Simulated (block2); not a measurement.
# KF (SMILES [F][K]) at DMRG/STO-3G

What is the energy change on altering one bond length of KF at DMRG/STO-3G? 

The results are computed with block2 0.5.4.

4 further runs of the same task are left out: 4 set aside as unsound or not needed.

## Step 1: The structure to begin with

KF: 2 atoms, total charge 0, spin state singlet. SMILES: `[F][K]`. The shape is that of a PBE0-D4/def2-TZVP optimisation.

Bond lengths: F1–K2 2.188 Å.

## Step 2: A single-point energy at DMRG/STO-3G

The input, integrals.py:

```python
from pyscf import ao2mo, cc, dft, gto, mcscf, mp, scf
from pyscf.tools import fcidump

geom = """
F      0.946100    -0.362400     0.470400
K     -0.916600     0.302200    -0.466300
"""
mol = gto.M(
    atom=geom,
    basis="sto-3g",
    charge=0,
    verbose=4,
    max_memory=2000,
)
print("basis functions: %d" % (mol.nao))
mf = scf.RHF(mol)
mf.conv_tol = 1e-10
mf.max_cycle = 200
mf.kernel()
if not mf.converged:
    mf = mf.newton().run(mf.mo_coeff, mf.mo_occ)
print(f"SCF energy: {mf.e_tot:.10f}")
ref = mf
pt = mp.MP2(ref, frozen=6).run()
mycc = cc.CCSD(ref, frozen=6)
mycc.max_cycle = 150
mycc.kernel()
print(f"E(MP2): {pt.e_tot:.10f}")
if mycc.converged:
    print(f"E(CCSD): {mycc.e_tot:.10f}")
    print(f"E(CCSD(T)): {mycc.e_tot + mycc.ccsd_t():.10f}")
    print("T1 diagnostic: %.4f" % (mycc.get_t1_diagnostic()))
ks = dft.RKS(mol, xc="wb97x").set(conv_tol=1e-9, verbose=3).run()
if ks.converged:
    print(f"E(wB97X): {ks.e_tot:.8f}")
ks = dft.RKS(mol, xc="camb3lyp").set(conv_tol=1e-9, verbose=3).run()
if ks.converged:
    print(f"E(CAM-B3LYP): {ks.e_tot:.8f}")
ks = dft.RKS(mol, xc="pbe").set(conv_tol=1e-9, verbose=3).run()
if ks.converged:
    print("E(PBE): %.8f" % (ks.e_tot))
ks = dft.RKS(mol, xc="lda,vwn5").set(conv_tol=1e-9, verbose=3).run()
if ks.converged:
    print("E(SVWN5): %.8f" % (ks.e_tot))
cas = mcscf.CASCI(mf, 12, 16)
h1, ecore = cas.get_h1eff()
fcidump.from_integrals("FCIDUMP", h1, cas.get_h2eff(), 12, 16, nuc=ecore, ms=0)
ci = mcscf.CASCI(mf, 12, (8, 8))
ci.fix_spin_(ss=0)
ci.fcisolver.conv_tol = 1e-10
ci.fcisolver.max_cycle = 200
ci.kernel()
print(f"exact diagonalisation: {ci.e_tot:.10f}")
```

The input, block.conf:

```
sym c1
orbitals FCIDUMP
nelec 16
spin 0
irrep 1
occ 2 2 2 2 2 2 2 2 0 0 0 0
cbias 0.3
schedule
0 50 1E-09 1E-04
3 100 1E-09 1E-05
6 100 1E-10 0.0
end
maxiter 12
sweep_tol 1E-06
fiedler
mem 2g
num_thrds 1
prefix ./tmp
outputlevel 2
onepdm
```

The run is started by

```
$ python integrals.py && block2main block.conf
```

The log of the run:

```text
$ python integrals.py

[INPUT] verbose = 4
[INPUT] num. atoms = 2
[INPUT] num. electrons = 28
[INPUT] charge = 0
[INPUT] spin (= nelec alpha-beta = 2S) = 0
[INPUT] symmetry False subgroup None
[INPUT] Mole.unit = angstrom
[INPUT] Symbol           X                Y                Z      unit          X                Y                Z       unit  Magmom
[INPUT]  1 F      0.946100000000  -0.362400000000   0.470400000000 AA    1.787869886451  -0.684836747542   0.888927168995 Bohr   0.0
[INPUT]  2 K     -0.916600000000   0.302200000000  -0.466300000000 AA   -1.732122965776   0.571075234844  -0.881179291885 Bohr   0.0

nuclear repulsion = 41.3510079463002
number of shells = 10
number of NR pGTOs = 54
number of NR cGTOs = 18
basis = sto-3g
ecp = {}
CPU time:         0.60
basis functions: 18

[... 42 lines left out ...]
SCF energy: -691.0325217606
[... 189 lines left out ...]
 --> Site =    9-  10 .. Mmps =   48 Ndav =   2 E =   -691.0730056352 Error = 1.16e-14 FLOPS = 7.39e+08 Tdav = 0.00 T = 0.01
[... 37 lines left out ...]
 --> Site =    7-   8 .. Mmps =   50 Ndav =   4 E =   -691.1071425599 Error = 5.92e-06 FLOPS = 3.09e+09 Tdav = 0.01 T = 0.02
[... 37 lines left out ...]
 --> Site =    5-   6 .. Mmps =  100 Ndav =   5 E =   -691.1073059543 Error = 3.80e-07 FLOPS = 8.99e+09 Tdav = 0.10 T = 0.15
[... 37 lines left out ...]
 --> Site =    3-   4 .. Mmps =  100 Ndav =   5 E =   -691.1073199860 Error = 1.86e-09 FLOPS = 5.73e+09 Tdav = 0.02 T = 0.03
[... 54 lines left out ...]
 <-- Site =    5-   6 .. Nterms =           13 Error =  0.000000000000/ 0.000000000000 FLOPS = 4.16e+09 Tmult = 0.00 T = 0.01
 <-- Site =    4-   5 .. Nterms =           15 Error =  0.000000000000/ 0.000000000000 FLOPS = 3.25e+09 Tmult = 0.00 T = 0.01
 <-- Site =    3-   4 .. Nterms =           17 Error =  0.000000000000/ 0.000000000000 FLOPS = 1.45e+09 Tmult = 0.00 T = 0.01
 <-- Site =    2-   3 .. Nterms =           19 Error =  0.000000000000/ 0.000000000000 FLOPS = 8.50e+08 Tmult = 0.00 T = 0.01
 <-- Site =    1-   2 .. Nterms =           21 Error =  0.000000000000/ 0.000000000000 FLOPS = 6.62e+08 Tmult = 0.00 T = 0.01
 <-- Site =    0-   1 .. Nterms =           23 Error =  0.000000000000/ 0.000000000000 FLOPS = 1.26e+08 Tmult = 0.00 T = 0.00
[... 7 lines left out ...]
NPDM Sorting | Nsites =    12 | Nmaxops =  2 | DotSite = 2 | SymbolFree = T | Compressed = T | LowMem = F | Mem = 1.12 KB
 Site =     0 ..  T = 0.000
 Site =     1 ..  T = 0.000
 Site =     2 ..  T = 0.000
 Site =     3 ..  T = 0.000
 Site =     4 ..  T = 0.000
 Site =     5 ..  T = 0.000
 Site =     6 ..  T = 0.000
 Site =     7 ..  T = 0.000
 Site =     8 ..  T = 0.000
 Site =     9 ..  T = 0.000
 Site =    10 ..  T = 0.000
Ttotal =      0.000

DMRG OCC =   1.999 1.998 1.996 1.996 1.996 1.982 1.982 1.762 0.195 0.022 0.022 0.050
```

Run time: 13 s. Hardware: 1 thread of Intel Xeon Platinum 8488C (Sapphire Rapids), shared host; peak memory 0.2 GiB.

## Step 3: The distorted shape: the energy at DMRG/STO-3G

The input, prepare.py:

```python
import numpy as np
from pyscf import ao2mo, cc, dft, gto, lo, mcscf, mp, scf
from pyscf.tools import fcidump

mol = gto.M(atom="""
F
K 1 3.939
""", basis="sto-3g", charge=0, verbose=4, max_memory=2000)
print("nao                      = %d" % (mol.nao))
mf = scf.RHF(mol)
mf.conv_tol = 1e-10
mf.max_cycle = 200
mf.kernel()
if not mf.converged:
    mf = mf.newton().run(mf.mo_coeff, mf.mo_occ)
print(f"E(HF)                    = {mf.e_tot:.10f}")
# MP2, CCSD and CCSD(T) with the same frozen core
ref = mf
pt = mp.MP2(ref, frozen=6).run()
mycc = cc.CCSD(ref, frozen=6)
mycc.max_cycle = 150
mycc.kernel()
print("E(MP2)                   = %.10f" % (pt.e_tot))
if mycc.converged:
    print(f"CCSD total energy        = {mycc.e_tot:.10f}")
    print("E(CCSD(T))               = %.10f" % (mycc.e_tot + mycc.ccsd_t()))
    print(f"T1 diagnostic            = {mycc.get_t1_diagnostic():.4f}")
# a few density functionals on the same geometry and basis
ks = dft.RKS(mol, xc="wb97x").set(conv_tol=1e-9, verbose=3).run()
if ks.converged:
    print("E(wB97X)                 = %.8f" % (ks.e_tot))
ks = dft.RKS(mol, xc="camb3lyp").set(conv_tol=1e-9, verbose=3).run()
if ks.converged:
    print(f"E(CAM-B3LYP)             = {ks.e_tot:.8f}")
ks = dft.RKS(mol, xc="pbe").set(conv_tol=1e-9, verbose=3).run()
if ks.converged:
    print("E(PBE)                   = %.8f" % (ks.e_tot))
ks = dft.RKS(mol, xc="lda,vwn5").set(conv_tol=1e-9, verbose=3).run()
if ks.converged:
    print(f"E(SVWN5)                 = {ks.e_tot:.8f}")
# localise doubly occupied and virtual orbitals apart
mo = mf.mo_coeff.copy()
for a, b in ((6, 14), (14, 18)):
    if b - a > 1:
        mo[:, a:b] = lo.PM(mol, mo[:, a:b]).kernel()
mf.mo_coeff = mo
# FCIDUMP for the DMRG program
cas = mcscf.CASCI(mf, 12, 16)
h1, ecore = cas.get_h1eff()
fcidump.from_integrals("FCIDUMP", h1, cas.get_h2eff(), 12, 16, nuc=ecore, ms=0)
# FCI check
ci = mcscf.CASCI(mf, 12, (8, 8))
ci.fix_spin_(ss=0)
ci.fcisolver.conv_tol = 1e-10
ci.fcisolver.max_cycle = 200
ci.kernel()
print("E(FCI)                   = %.10f" % (ci.e_tot))
```

The input, dmrg.conf:

```
sym c1
orbitals FCIDUMP
nelec 16
spin 0
irrep 1
schedule
0 25 1E-07 1E-03
4 50 1E-07 1E-04
6 75 1E-07 1E-04
10 100 1E-07 1E-05
13 100 1E-08 0.0
end
maxiter 19
sweep_tol 1E-06
gaopt default
mem 2g
num_thrds 1
prefix ./tmp
outputlevel 1
```

The run is started by

```
$ python prepare.py && block2main dmrg.conf
```

The log of the run:

```text
$ python prepare.py

[INPUT] verbose = 4
[INPUT] num. atoms = 2
[INPUT] num. electrons = 28
[INPUT] charge = 0
[INPUT] spin (= nelec alpha-beta = 2S) = 0
[INPUT] symmetry False subgroup None
[INPUT] Mole.unit = angstrom
[INPUT] Symbol           X                Y                Z      unit          X                Y                Z       unit  Magmom
[INPUT]  1 F      0.000000000000   0.000000000000   0.000000000000 AA    0.000000000000   0.000000000000   0.000000000000 Bohr   0.0
[INPUT]  2 K      3.939000000000   0.000000000000   0.000000000000 AA    7.443631204662   0.000000000000   0.000000000000 Bohr   0.0

nuclear repulsion = 22.9726588137395
number of shells = 10
number of NR pGTOs = 54
number of NR cGTOs = 18
basis = sto-3g
ecp = {}
CPU time:         0.59
nao                      = 18

[... 132 lines left out ...]
WARN: HOMO 0.237643865528911 == LUMO 0.237887606506067
[... 104 lines left out ...]
Init t2, MP2 energy = -691.026604210564  E_corr(MP2) -0.149684807697169
[... 21 lines left out ...]
CCSD total energy        = -691.0791964695
[... 23 lines left out ...]
SCF not converged.
[... 10 lines left out ...]
SCF not converged.
[... 10 lines left out ...]
SCF not converged.
[... 58 lines left out ...]
sorting_mo_energy = False
[... 51 lines left out ...]
integral sym error =            0
[... 39 lines left out ...]
Sweep =    8 | Direction =  forward | Bond dimension =   75 | Noise =  1.00e-04 | Dav threshold =  1.00e-07
Time elapsed =      1.696 | E =    -691.0805323331 | DE = -1.38e-06 | DW = 2.83912e-06

Sweep =    9 | Direction = backward | Bond dimension =   75 | Noise =  1.00e-04 | Dav threshold =  1.00e-07
Time elapsed =      1.965 | E =    -691.0805323379 | DE = -4.84e-09 | DW = 3.60803e-07

Sweep =   10 | Direction =  forward | Bond dimension =  100 | Noise =  1.00e-05 | Dav threshold =  1.00e-07
Time elapsed =      2.255 | E =    -691.0805343945 | DE = -2.06e-06 | DW = 1.69227e-07

Sweep =   11 | Direction = backward | Bond dimension =  100 | Noise =  1.00e-05 | Dav threshold =  1.00e-07
Time elapsed =      2.690 | E =    -691.0805346038 | DE = -2.09e-07 | DW = 2.65525e-08

Sweep =   12 | Direction =  forward | Bond dimension =  100 | Noise =  1.00e-05 | Dav threshold =  1.00e-07
Time elapsed =      3.023 | E =    -691.0805346050 | DE = -1.21e-09 | DW = 1.85978e-07

Sweep =   13 | Direction = backward | Bond dimension =  100 | Noise =  0.00e+00 | Dav threshold =  1.00e-08
Time elapsed =      3.358 | E =    -691.0805346072 | DE = -2.22e-09 | DW = 1.09841e-08

Final canonical form =  CRRRRRRRRRRR 0
DMRG Energy = -691.080534607211007
```

Wall time 18 s (1 thread of Intel Xeon Platinum 8488C (Sapphire Rapids), shared host); peak memory 0.21 GiB.

## Step 4: Results

At DMRG/STO-3G, 6 core orbitals frozen:

```
                                                         quantity          value
                                 run 1, DMRG/STO-3G: total energy  -691.10732 Eh
               run 1, DMRG/STO-3G: T1 diagnostic of the CCSD step          0.052
                                    distorted shape: total energy  -691.08053 Eh
                  distorted shape: T1 diagnostic of the CCSD step          0.092
energy change with the F1–K2 bond stretched from 2.188 to 3.939 Å       0.729 eV
```

In words: With the F1–K2 bond stretched from 2.188 to 3.939 Å the energy rises by 0.73 eV (70.3 kJ/mol). The first shape isn't relaxed at this level, so the change isn't measured from a minimum. The minimal basis adds a large error of its own. The T1 diagnostic (run 1, DMRG/STO-3G) of 0.052 is above the customary mark for such species, so a single reference may not serve. The T1 diagnostic (distorted shape) of 0.092 is above the customary mark for such species, so a single reference may not serve.
